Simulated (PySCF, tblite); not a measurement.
**C2H6Br2OSi2: geometry, infrared bands and NMR shifts**

What infrared bands and NMR shifts should C2H6Br2OSi2 (`Br[Si]1(Br)CC[SiH2]O1`) show?

The runs use tblite 0.8.0 and PySCF 2.14.0, with density-fitted response routines of our own; the level of theory stands in each step. All values are computed, except where a source is named. Atoms are numbered from 0 throughout.

### Step 1. The molecule as given

13 atoms, charge 0, multiplicity 1; geometry from: force field or distance geometry start.

Bonds of the start (Å): Br0–Si1 2.20, Si1–Br2 2.20, Si1–C3 1.92, C3–C4 1.57, C4–Si5 1.93, Si5–O6 1.71, O6–Si1 1.71, C3–H7 1.09, C3–H8 1.08, C4–H9 1.10, C4–H10 1.10, Si5–H11 1.48, Si5–H12 1.48.

### Step 2. Optimising the geometry with GFN2-xTB

What the job is given:

```
{"job": {"kind": "relax", "xc": "GFN2-xTB", "basis": "xTB"}, "charge": 0, "multiplicity": 1}
Br     2.720600    -0.629900    -2.041900
Si     1.427800     0.401700    -0.592300
Br     2.058500     2.471300    -0.213700
C     -0.416800     0.329700    -1.105100
C     -1.260400     0.118500     0.205200
Si    -0.177800    -0.878600     1.457000
O      1.378600    -0.456200     0.881200
H     -0.546500    -0.537800    -1.752400
H     -0.726600     1.215000    -1.638400
H     -1.483500     1.090900     0.659300
H     -2.206100    -0.394000    -0.011500
H     -0.379900    -0.399300     2.846700
H     -0.392400    -2.330700     1.288200
```

Command:

```
$ OMP_NUM_THREADS=1 python probes_run.py task.json out
```

This one command runs all jobs of the session in turn.

**Question.** This job is followed by: GFN2-xTB harmonic vibrations, gas phase; GIAO PBE0/pcSseg-1 NMR shielding, non-relativistic, gas phase. Predict these results of the whole session: strongest single infrared mode (GFN2-xTB); zero-point energy (GFN2-xTB); 13C shifts against TMS (PBE0/pcSseg-1); 1H shifts against TMS (PBE0/pcSseg-1, means over atoms taken as alike); 79Br shifts against HBr (PBE0/pcSseg-1, means over atoms taken as alike); 29Si shifts against TMS (PBE0/pcSseg-1); 17O shifts against H2O (PBE0/pcSseg-1).

As calculated:

| quantity | value |
| --- | --- |
| strongest single infrared mode (GFN2-xTB) | 965 cm⁻¹, 374 km/mol |
| zero-point energy (GFN2-xTB) | 49.9 kcal/mol |
| 13C shifts against TMS (PBE0/pcSseg-1) | 21.9, 9.3 ppm |
| 1H shifts against TMS (PBE0/pcSseg-1, means over atoms taken as alike) | 5.10, 1.51, 1.29 ppm |
| 79Br shifts against HBr (PBE0/pcSseg-1, means over atoms taken as alike) | 224 ppm |
| 29Si shifts against TMS (PBE0/pcSseg-1) | 36.8, -6.1 ppm |
| 17O shifts against H2O (PBE0/pcSseg-1) | 105.8 ppm |

What this shows: The optimisation took 54 steps and gained 0.288 eV; among the close pairs (by a distance rule), Si1–O6 changed most, from 1.706 to 1.613 Å. All 33 modes are real, so the xTB geometry is a minimum. The strongest single mode, at 965 cm⁻¹, moves mainly O6. GFN2-xTB is a fitted tight-binding method: band positions and strengths are rough. Its intensities can rank the bands wrongly. At PBE0/pcSseg-1: The largest span, 721 ppm, is at Br0, Br2, where the paramagnetic term is -727 ppm. Spin-orbit coupling is left out, which matters for shieldings and couplings at and beside the heavy atoms.

Wall time with 13 atoms in the input: PBE0/pcSseg-1 NMR shielding in PySCF, 53 s, on one thread of Arm Neoverse V1. The hosts were shared, so the times are rough.
